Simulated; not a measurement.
**W: one candidate structure**

Aim: relax W from this start, samarium (9R) type (R-3m, No. 166), and see where it ends.

Program: an electronic-structure code. Level of theory: DFT PBEsol, scalar-relativistic, plane waves, PAW. These are calculated values, not measurements.

**1. The starting structure**

Symmetry: R-3m, No. 166, trigonal system. The conventional cell has a = 2.983 Å, b = 2.983 Å, c = 21.623 Å, α = 90.00°, β = 90.00°, γ = 120.00°. W (site symmetry -3m) is surrounded by 12 W at 2.96 to 2.98 Å. W (site symmetry 3m) has 12 W at 2.96 to 2.98 Å as nearest neighbours.

Coordinates:

```xyz
3
Lattice="1.4914 0.8610 7.2077 -1.4914 0.8610 7.2077 0.0000 -1.7221 7.2077" Properties=species:S:1:pos:R:3 pbc="T T T"
W     0.0000    0.0000    0.0000
W     0.0000    0.0000    4.8051
W     0.0000    0.0000   16.8181
```

**2. A first look at the start**

input.yaml reads:

```yaml
crystal:
  lattice:
    - [1.4913787366, 0.861047915, 7.2077398536]
    - [-1.4913787366, 0.861047915, 7.2077398536]
    - [0.0, -1.7220958301, 7.2077398536]
  atoms:
    - { symbol: W, position: [0.0, 0.0, 0.0] }
    - { symbol: W, position: [0.22222, 0.22222, 0.22222] }
    - { symbol: W, position: [0.77778, 0.77778, 0.77778] }
basis:
  ecutwfc: 420
kpoints:
  mp_grid: { grid: [9, 9, 9] }
hamiltonian:
  xc: pbesol
scf:
  occupations: { method: gaussian, width: 0.1 }
  lower_state_search: "off"
output:
  forces: true
  stress: true
  eigenvalues: true
```

What it wrote, cut to the lines that bear on the results:

```text
Warning: RAYON_NUM_THREADS=1 ignored (pool sized by the plan → 1); use --threads N
[...]
Pseudopotentials: kind: paw
Pseudopotential: W, paw, valence charge 14, recommended cutoff 420 eV (normal), W.paw
Functional definition: PBEsol
[...]
Crystal: 3 atoms, lattice volume = 55.535 Å³
Basis set: ecut = 420 eV, 1069 PW (Γ), FFT grids on a1−a3, a2−a3, a3, exchange–correlation on 40×40×100 points (8 copies of the dense FFT grid, shifted against one another)
Bands: 26, of which v1, the nominal top of the filled ones, is band 21 counted from 1 (20 counted from 0)
Symmetry: 12 space group operations
Space group: R-3m (ITA 166), of the structure as read, at distance tolerance 3.8e-5 Å
k-points: 85 of 729
[...]
SCF iter   6: F=-30767.140727 eV  HF=-30767.140727 eV  |F-HF|=6.37e-10  |Δ(HF+E_count)|=   3.02e-8  Δρ=2.60e-6  dr2=2.61e-9  ethr=2.38e-10  ⟨swp⟩=5.0  Hψ=7705  notcnv=0
[...]
SCF converged after 6 iterations
Free energy (F): -30767.140727 eV
[...]
E sigma→0 (E₀):  -30767.125268 eV
Entropy (-TS):   -0.030917 eV (-10.306 meV/atom)
Fermi energy:    18.356048 eV
[...]
--- Forces (eV/Å), atoms counted from 1 ---
  atom   1  W      0.00000000     0.00000000    -0.00000000
  atom   2  W      0.00000000    -0.00000000     0.20209332
  atom   3  W     -0.00000000     0.00000000    -0.20209332
[...]
--- Stress (GPa, compression-positive) ---
      -36.090843       0.000000      -0.000000
        0.000000     -36.090843      -0.000000
       -0.000000      -0.000000     -26.115703
  P = ⅓ Tr σ = -32.7658 GPa (-327.658 kbar)
--- Band table (eV; the first three rows and the last of 85) ---
[... band rows left out ...]
[...]
```

Wall time 5.2 s (1 thread of an x86-64 CPU, shared host); peak memory 0.44 GiB.

From the probe: pressure -32.8 GPa, largest force 0.20 eV/Å, gap on this mesh none (metal). With stress or forces this large, a rough relaxation on a coarse mesh goes ahead of the careful one.

**3. A loose first relaxation**

input.yaml, as its differences from that of step 2:

```diff
@@ -12,3 +12,3 @@
 kpoints:
-  mp_grid: { grid: [9, 9, 9] }
+  mp_grid: { grid: [6, 6, 6] }
 hamiltonian:
@@ -22 +22,6 @@
   eigenvalues: true
+relax:
+  adjacent_minimum: "off"
+  f_tol: 0.04
+  max_steps: 70
+  cell: { stress_tol: 0.4 }
```

What it wrote:

```text
Warning: RAYON_NUM_THREADS=1 ignored (pool sized by the plan → 1); use --threads N
basis.fft_grid_basis auto: the FFT boxes are laid along the combinations [[1, 0, -1], [0, 1, -1], [0, 0, 1]] of the cell's own vectors, 2.983, 2.983 and 7.411 Å long. The dense box has 20×20×50 points. Along the cell's own vectors, as sized, it would have 50×50×50, 6.25 times as many. Of the 12 symmetry operations that the crystal satisfies within crystal.symmetry.tolerance (time reversal apart; of a slab, those that keep its plane) the dense box along the cell's own vectors carries 12, and the one as laid loses 8 of those. basis.fft_grid_basis: typed keeps the cell's own vectors: state it where this run's energies or levels are differenced outside the engine with another run's, or held beside a run that keeps those vectors.
Engine: dft, x86_64-unknown-linux-gnu
[... 3 set-up lines as earlier in the session ...]
  exchange = pbesol_x
  correlation = pbesol_c
Crystal: 3 atoms, lattice volume = 55.535 Å³
Basis set: ecut = 420 eV, 1069 PW (Γ), FFT grids on a1−a3, a2−a3, a3, exchange–correlation on 40×40×100 points (8 copies of the dense FFT grid, shifted against one another)
Bands: 26, of which v1, the nominal top of the filled ones, is band 21 counted from 1 (20 counted from 0)
[... 2 set-up lines as earlier in the session ...]
k-points: 32 of 216
Non-local potential: W, projectors of the file, l = 0: 3, l = 1: 2, l = 2: 2, l = 3: 1
PAW form: soft (Blöchl's): semilocal exchange-correlation on the pseudo side does not see the compensation charge
PAW frozen core: W, regenerated for the run's functional, and the local potential with it (the file was generated under x = pbe(κ = 0.804, μ = 0.2195149727645171), c = pbe(β = 0.06672455060314922))
PAW one-centre angular grid: W, 590 points (default); XC on 64 Gauss nodes
Initial density: superposition of atomic densities (neutral atoms: chi_scale 0, normalization atom), corrected by the library's trained network
Initial wavefunctions: pseudopotential atomic-orbital guess
Functional: x = pbesol(κ = 0.804, μ = 0.12345679012345678), c = pbesol(β = 0.046)
SCF iter   1: F=—  HF=-30767.103827 eV  |F-HF|=—  |Δ(HF+E_count)|=         —  Δρ=5.05e-3  dr2=9.96e-3  ethr=1.77e-3  ⟨swp⟩=4.9  Hψ=3264  notcnv=0
preconditioner: auto → Kerker (q_TF=auto, 2.604 Å⁻¹)  [metal: Δε(μ)=0.019 eV  Ē_g=4.241 eV  σ=0.100 eV  W_gap=0.10  n_scr=16 (ndim 8)  ℏωp=21.1 eV  f_vac=0.000  D(μ)=4.77/eV (n_scr^D=50)]
SCF iter   2: F=—  HF=-30767.102573 eV  |F-HF|=—  |Δ(HF+E_count)|=   1.25e-3  Δρ=2.96e-3  dr2=3.77e-3  ethr=2.37e-5  ⟨swp⟩=1.4  Hψ=1169  notcnv=0
SCF iter   3: F=—  HF=-30767.101670 eV  |F-HF|=—  |Δ(HF+E_count)|=   9.03e-4  Δρ=3.65e-4  dr2=6.90e-5  ethr=8.98e-6  ⟨swp⟩=2.0  Hψ=1078  notcnv=0
SCF iter   4: F=—  HF=-30767.101649 eV  |F-HF|=—  |Δ(HF+E_count)|=   2.08e-5  Δρ=7.82e-5  dr2=2.44e-6  ethr=1.64e-7  ⟨swp⟩=2.0  Hψ=1104  notcnv=0
SCF iter   5: F=—  HF=-30767.101649 eV  |F-HF|=—  |Δ(HF+E_count)|=   4.60e-7  Δρ=1.83e-5  dr2=1.34e-7  ethr=5.80e-9  ⟨swp⟩=2.3  Hψ=1238  notcnv=0
SCF iter   6: F=-30767.101649 eV  HF=-30767.101649 eV  |F-HF|=1.35e-10  |Δ(HF+E_count)|=   2.06e-8  Δρ=2.27e-6  dr2=1.38e-9  ethr=2.38e-10  ⟨swp⟩=5.1  Hψ=2948  notcnv=0
SCF 1 converged in 6 iterations: F = -30767.101649 eV  dr2 = 1.38e-9
relax step   1: F+E_penalty+E_count = -30767.10164867 eV  Δ(F+E_penalty+E_count) = +0.000e0 eV  max|allowed force component| = 1.151e-1 eV/Å  Δτ_max = 0.0000 Å  P = -32.206 GPa  Ω = 55.535 Å³  (6 SCF iters, dr2 threshold 1.00e-7 eV, accepted)
Crystal: 3 atoms, lattice volume = 48.360 Å³
Basis set: ecut = 420 eV, 947 PW (Γ), FFT grids on a1−a3, a2−a3, a3, exchange–correlation on 40×40×100 points (8 copies of the dense FFT grid, shifted against one another)
Initial density: handed on by an earlier stage of this run
Initial wavefunctions: those handed on with the density
iter 1 solved again at ethr=3.41e-5 eV; its pass at ethr=3.10e-3 eV (dr2=1.43e-2 eV) is discarded
SCF iter   1: F=—  HF=-30767.978777 eV  |F-HF|=—  |Δ(HF+E_count)|=         —  Δρ=5.06e-3  dr2=1.43e-2  ethr=3.41e-5  ⟨swp⟩=1.2  Hψ=5083  notcnv=0
preconditioner: auto → Kerker (q_TF=auto, 2.665 Å⁻¹)  [metal: Δε(μ)=0.014 eV  Ē_g=4.955 eV  σ=0.100 eV  W_gap=0.08  n_scr=16 (ndim 8)  ℏωp=22.7 eV  f_vac=0.000  D(μ)=5.04/eV (n_scr^D=56)]
SCF iter   2: F=—  HF=-30767.978750 eV  |F-HF|=—  |Δ(HF+E_count)|=   2.67e-5  Δρ=2.91e-3  dr2=4.51e-3  ethr=3.41e-5  ⟨swp⟩=1.0  Hψ=832  notcnv=0
SCF iter   3: F=—  HF=-30767.978602 eV  |F-HF|=—  |Δ(HF+E_count)|=   1.48e-4  Δρ=3.18e-4  dr2=4.13e-5  ethr=1.07e-5  ⟨swp⟩=1.4  Hψ=846  notcnv=0
SCF iter   4: F=—  HF=-30767.978593 eV  |F-HF|=—  |Δ(HF+E_count)|=   9.12e-6  Δρ=5.16e-5  dr2=1.14e-6  ethr=9.84e-8  ⟨swp⟩=2.2  Hψ=1178  notcnv=0
iter 5 did not close the SCF: its close was put off for the readings that it lacked (scf_convergence_deferred on its scf_iter line)
SCF iter   5: F=-30767.978593 eV  HF=-30767.978593 eV  |F-HF|=9.17e-9  |Δ(HF+E_count)|=   3.07e-7  Δρ=9.69e-6  dr2=3.37e-8  ethr=2.72e-9  ⟨swp⟩=2.1  Hψ=1104  notcnv=0
SCF iter   6: F=-30767.978593 eV  HF=-30767.978593 eV  |F-HF|=4.40e-10  |Δ(HF+E_count)|=   3.74e-9  Δρ=1.59e-6  dr2=1.05e-9  ethr=8.02e-11  ⟨swp⟩=3.0  Hψ=2832  notcnv=0
SCF 2 converged in 6 iterations: F = -30767.978593 eV  dr2 = 1.05e-9
relax step   2: F+E_penalty+E_count = -30767.97859280 eV  Δ(F+E_penalty+E_count) = -8.769e-1 eV  max|allowed force component| = 3.329e-2 eV/Å  Δτ_max = 0.0064 Å  P = -2.013 GPa  Ω = 48.360 Å³  energy of the carried Pulay correction = +2.086e-3 eV  (6 SCF iters, dr2 threshold 3.00e-7 eV, accepted)
Crystal: 3 atoms, lattice volume = 47.802 Å³
iter 1 solved again at ethr=3.92e-5 eV; its pass at ethr=3.10e-3 eV (dr2=1.65e-2 eV) is discarded
SCF iter   1: F=—  HF=-30768.039993 eV  |F-HF|=—  |Δ(HF+E_count)|=         —  Δρ=7.21e-3  dr2=1.67e-2  ethr=3.92e-5  ⟨swp⟩=1.1  Hψ=4698  notcnv=0
preconditioner: auto → Kerker (q_TF=auto, 2.670 Å⁻¹)  [metal: Δε(μ)=0.047 eV  Ē_g=5.035 eV  σ=0.100 eV  W_gap=0.26  n_scr=16 (ndim 8)  ℏωp=22.8 eV  f_vac=0.000  D(μ)=4.42/eV (n_scr^D=50)]
SCF iter   2: F=—  HF=-30768.036326 eV  |F-HF|=—  |Δ(HF+E_count)|=   3.67e-3  Δρ=4.10e-3  dr2=5.75e-3  ethr=3.92e-5  ⟨swp⟩=1.0  Hψ=832  notcnv=0
SCF iter   3: F=—  HF=-30768.034427 eV  |F-HF|=—  |Δ(HF+E_count)|=   1.90e-3  Δρ=3.73e-4  dr2=2.91e-5  ethr=1.37e-5  ⟨swp⟩=2.4  Hψ=1077  notcnv=0
SCF iter   4: F=—  HF=-30768.034431 eV  |F-HF|=—  |Δ(HF+E_count)|=   3.86e-6  Δρ=4.51e-5  dr2=1.20e-6  ethr=6.93e-8  ⟨swp⟩=2.5  Hψ=1535  notcnv=0
SCF iter   5: F=—  HF=-30768.034431 eV  |F-HF|=—  |Δ(HF+E_count)|=   3.09e-8  Δρ=1.62e-5  dr2=5.53e-7  ethr=7.14e-10  ⟨swp⟩=6.9  Hψ=3381  notcnv=0
SCF iter   6: F=-30768.034431 eV  HF=-30768.034431 eV  |F-HF|=8.37e-8  |Δ(HF+E_count)|=   3.06e-8  Δρ=6.31e-6  dr2=8.86e-8  ethr=7.14e-10  ⟨swp⟩=3.9  Hψ=2184  notcnv=0
SCF 3 converged in 6 iterations: F = -30768.034431 eV  dr2 = 8.86e-8
relax step   3: F+E_penalty+E_count = -30768.03443066 eV  Δ(F+E_penalty+E_count) = -5.584e-2 eV  max|allowed force component| = 8.942e-2 eV/Å  Δτ_max = 0.0006 Å  P = +1.737 GPa  Ω = 47.802 Å³  energy of the carried Pulay correction = +2.261e-3 eV  (6 SCF iters, dr2 threshold 3.00e-7 eV, accepted)
[... 10 lines left out ...]
relax step   4: F+E_penalty+E_count = -30768.10559150 eV  Δ(F+E_penalty+E_count) = -7.116e-2 eV  max|allowed force component| = 5.148e-2 eV/Å  Δτ_max = 0.0027 Å  P = +1.639 GPa  Ω = 47.907 Å³  energy of the carried Pulay correction = +2.228e-3 eV  (5 SCF iters, dr2 threshold 3.00e-7 eV, accepted)
[... 11 lines left out ...]
relax step   5: F+E_penalty+E_count = -30768.10101131 eV  Δ(F+E_penalty+E_count) = +4.580e-3 eV  max|allowed force component| = 1.161e-2 eV/Å  Δτ_max = 0.0030 Å  P = +0.381 GPa  Ω = 48.427 Å³  energy of the carried Pulay correction = +2.066e-3 eV  (6 SCF iters, dr2 threshold 3.00e-7 eV, rejected (line search))
[... 13 lines left out ...]
relax step   6: F+E_penalty+E_count = -30768.13590757 eV  Δ(F+E_penalty+E_count) = -3.032e-2 eV  max|allowed force component| = 4.167e-2 eV/Å  Δτ_max = 0.0032 Å  P = -0.679 GPa  Ω = 48.403 Å³  energy of the carried Pulay correction = +2.073e-3 eV  (7 SCF iters, accepted)
[... 9 lines left out ...]
relax step   7: F+E_penalty+E_count = -30768.13672967 eV  Δ(F+E_penalty+E_count) = -8.221e-4 eV  max|allowed force component| = 4.972e-3 eV/Å  Δτ_max = 0.0013 Å  P = +0.049 GPa  Ω = 48.311 Å³  energy of the carried Pulay correction = +2.102e-3 eV  (4 SCF iters, dr2 threshold 3.00e-7 eV, accepted)
[... 9 lines left out ...]
relax step   8: F+E_penalty+E_count = -30768.13692922 eV  Δ(F+E_penalty+E_count) = -1.995e-4 eV  max|allowed force component| = 1.726e-3 eV/Å  Δτ_max = 0.0002 Å  P = +0.024 GPa  Ω = 48.303 Å³  energy of the carried Pulay correction = +2.104e-3 eV  (3 SCF iters, dr2 threshold 3.00e-7 eV, accepted)
Basis set: ecut = 420 eV, 949 PW (Γ), FFT grids on a1−a3, a2−a3, a3, exchange–correlation on 40×40×108 points (8 copies of the dense FFT grid, shifted against one another)
Initial wavefunctions: pseudopotential atomic-orbital guess (no wavefunctions were taken with the density)
iter 1 solved again at ethr=1.76e-8 eV; its pass at ethr=3.10e-3 eV (dr2=7.37e-6 eV) is discarded
SCF iter   1: F=—  HF=-30768.135399 eV  |F-HF|=—  |Δ(HF+E_count)|=         —  Δρ=2.92e-4  dr2=5.45e-6  ethr=1.76e-8  ⟨swp⟩=3.6  Hψ=5788  notcnv=0
preconditioner: auto → Kerker (q_TF=auto, 2.665 Å⁻¹)  [metal: Δε(μ)=0.043 eV  Ē_g=5.016 eV  σ=0.100 eV  W_gap=0.24  n_scr=12 (ndim 8)  ℏωp=22.7 eV  f_vac=0.000  D(μ)=3.06/eV (n_scr^D=36)]
SCF iter   2: F=—  HF=-30768.135405 eV  |F-HF|=—  |Δ(HF+E_count)|=   5.19e-6  Δρ=1.56e-4  dr2=1.54e-6  ethr=1.30e-8  ⟨swp⟩=1.0  Hψ=832  notcnv=0
SCF iter   3: F=—  HF=-30768.135404 eV  |F-HF|=—  |Δ(HF+E_count)|=   3.21e-7  Δρ=6.04e-6  dr2=9.21e-9  ethr=3.66e-9  ⟨swp⟩=2.0  Hψ=1506  notcnv=0
SCF iter   4: F=-30768.135404 eV  HF=-30768.135404 eV  |F-HF|=5.86e-10  |Δ(HF+E_count)|=  4.55e-10  Δρ=1.47e-6  dr2=9.94e-10  ethr=4.57e-12  ⟨swp⟩=5.3  Hψ=2951  notcnv=0
SCF 9 converged in 4 iterations: F = -30768.135404 eV  dr2 = 9.94e-10
relax step   9: F+E_penalty+E_count = -30768.13540428 eV  Δ(F+E_penalty+E_count) = +1.525e-3 eV  max|allowed force component| = 1.435e-3 eV/Å  Δτ_max = 0.0000 Å  P = +0.008 GPa  Ω = 48.303 Å³  stress off target by 2.94e-1 GPa  SCF on the basis re-selected at this cell (its energy is not comparable with the rows above)  (4 SCF iters)
basis re-selected at this cell: Δ(F+E_penalty+E_count) = +1.525e-3 eV, ΔP = -0.016 GPa vs the last step (what re-selecting the basis moved, of the pressure what is left beyond the Pulay correction that the steps carried, after the strain that the cell walked since its last selection, with what the two solves' SCF thresholds leave and, on support functions, any second-order correction that the steps lacked; it is no measure of the basis error at this ecutwfc). The dense FFT grid was sized anew with the basis: this SCF ran on 20×20×54 points, the steps before it on 20×20×50, so part of this shift can come from that change (see relax.cell in the input reference). This SCF's stress stands 2.94e-1 GPa from its target on what of the cell is left free (relax.cell.stress_tol is 4.00e-1 GPa) and its largest allowed force component is 1.43e-3 eV/Å (relax.f_tol is 4.00e-2 eV/Å): within both
SCF converged after 4 iterations
Free energy (F): -30768.135404 eV
Harris-Foulkes:  -30768.135404 eV  (|F-HF|=5.86e-10)
Internal energy: -30768.120118 eV  (E = F + TS)
E sigma→0 (E₀):  -30768.127761 eV
Entropy (-TS):   -0.015286 eV (-5.095 meV/atom)
Fermi energy:    21.701107 eV
--- Per-component energies (eV) ---
  E_band       = -263.700502
  E_kinetic    = 1350.509376
  E_local      = -1850.201658  (includes V_loc(G=0)·N_el)
  E_nonlocal   = 10.027398
  E_hartree    = 661.199611
  E_xc         = -795.014392
  E_vxc        = -715.075003  (∫ρ·V_xc dr)
  E_paw        = -25308.240601  (= ΣΔE_a)
  E_vpaw       = -381.359383  (= ΣTr[D̂ρ^β])
  E_aug_tail   = -0.000187  (compensation charges beyond the density's cutoff)
  E_ewald      = -4837.065041
  E_core_change = 0.665377  (= ΣΔE_core)
  E_smearing   = -0.015286  (= −TS)
  E_closure    = 0.000000  (closes the sum)
  Σ components = -30768.135404   (vs F -30768.135404, Δ=0.00e0)
--- Forces (eV/Å), atoms counted from 1 ---
  atom   1  W     -0.00000000    -0.00000000    -0.00000000
  atom   2  W      0.00000000    -0.00000000     0.00143484
  atom   3  W      0.00000000     0.00000000    -0.00143484
  max |Σ_I F_I| component: 3.94e-31 eV/Å
--- Stress (GPa, compression-positive) ---
       -0.135628       0.000000      -0.000000
        0.000000      -0.135628      -0.000000
       -0.000000      -0.000000       0.294317
  P = ⅓ Tr σ = 0.0077 GPa (0.077 kbar)
--- Band table (eV; the first three rows and the last of 32) ---
  k-point 0: bands = ["-51.9753", "-51.9234", "-51.8985", "-16.5369", "-16.5313", "-15.7776", "-15.5860", "-15.5860", "-15.5657", "-15.5657", "-15.4923", "-15.4923", "12.5013", "15.2662", "15.2878", "19.9566", "19.9629", "19.9690", "21.1369", "21.1369", "21.2754", "21.2754", "21.6794", "21.6794", "23.8838", "23.8838"]
  k-point 1: bands = ["-51.9433", "-51.8987", "-51.8727", "-16.5141", "-16.4410", "-15.8943", "-15.8564", "-15.8229", "-15.7782", "-15.6664", "-15.6428", "-15.5532", "13.6270", "16.1842", "16.5172", "18.9626", "19.2034", "20.0137", "20.3488", "20.8869", "21.3149", "22.1022", "22.3400", "22.5721", "22.6882", "23.2660"]
  k-point 2: bands = ["-51.8768", "-51.8494", "-51.8224", "-16.6106", "-16.5528", "-16.4626", "-16.2496", "-16.1117", "-15.8494", "-15.8185", "-15.7944", "-15.6769", "15.7299", "16.5632", "17.1677", "17.9601", "18.1073", "20.0076", "20.4584", "21.0646", "21.7534", "21.8595", "24.1123", "24.1692", "24.5766", "25.4153"]
  k-point 31: bands = ["-51.9629", "-51.9463", "-51.8881", "-16.7713", "-16.0443", "-16.0316", "-15.6021", "-15.6021", "-15.5359", "-15.5359", "-15.5060", "-15.5060", "13.5106", "13.5194", "15.6906", "19.5794", "19.6131", "21.0997", "21.0997", "21.4110", "21.4110", "21.4834", "21.5421", "21.5421", "24.3387", "24.3387"]
--- Relaxed structure (8 steps of the walk, 7 accepted, 1 SCFs on fresh bases) ---
  F+E_penalty+E_count = -30768.13540428 eV   max|allowed force component| = 1.435e-3 eV/Å   (the final SCF, on the basis selected at the relaxed cell)
  cell:  # Å, volume = 48.3027 Å³
    - [1.3780294086149807, 0.795605649998101, 7.3428409348342285]
    - [-1.3780294086149807, 0.795605649998101, 7.3428409348342285]
    - [-1.527330515761882e-17, -1.5912113000471386, 7.342840934828709]
  atoms:
    - { symbol: W, position: [-6.6854193133644054e-21, -6.68541931336397e-21, -6.685419312788181e-21] }
    - { symbol: W, position: [0.22228566952912254, 0.22228566952912257, 0.22228566952912254] }
    - { symbol: W, position: [0.7777143304708777, 0.7777143304708777, 0.7777143304708776] }
```

Wall time 24 s (1 thread of an x86-64 CPU, shared host); peak memory 0.41 GiB.

Step by step:

| step | E - E(step 1) (eV/cell) | largest force component (eV/Å) | pressure (GPa) | volume (Å³) |
| --- | --- | --- | --- | --- |
| 1 | 0.0000 | 0.1151 | -32.21 | 55.53 |
| 2 | -0.8769 | 0.0333 | -2.01 | 48.36 |
| 3 | -0.9328 | 0.0894 | 1.74 | 47.80 |
| 4 | -1.0039 | 0.0515 | 1.64 | 47.91 |
| 5 | -0.9994 | 0.0116 | 0.38 | 48.43 |
| 6 | -1.0343 | 0.0417 | -0.68 | 48.40 |
| 7 | -1.0351 | 0.0050 | 0.05 | 48.31 |
| 8 | -1.0353 | 0.0017 | 0.02 | 48.30 |
| 9 | -1.0338 | 0.0014 | 0.01 | 48.30 |

Step 1 is the start. Step 9 repeats the geometry before it on a plane-wave basis chosen anew for that cell, so its energy need not be comparable with the rows above. The walk judges its steps with a correction for the finite basis (Pulay term) that this column leaves out, so accepted steps can climb here and lower ones be refused.

Lengths and angles in the start's conventional setting:

|  | before | after | change |
| --- | --- | --- | --- |
| a (Å) | 2.983 | 2.756 | -7.6 % |
| b (Å) | 2.983 | 2.756 | -7.6 % |
| c (Å) | 21.623 | 22.029 | +1.9 % |
| volume (Å³/atom) | 18.51 | 16.10 | -13.0 % |
| shortest distance (Å) | 2.956 | 2.756 | -6.8 % |
| space group (0.01 Å) | R-3m | R-3m | same |

The run keeps the 12 symmetry operations of the start, so it could not have lowered the symmetry.

[end of part 1 of 3]
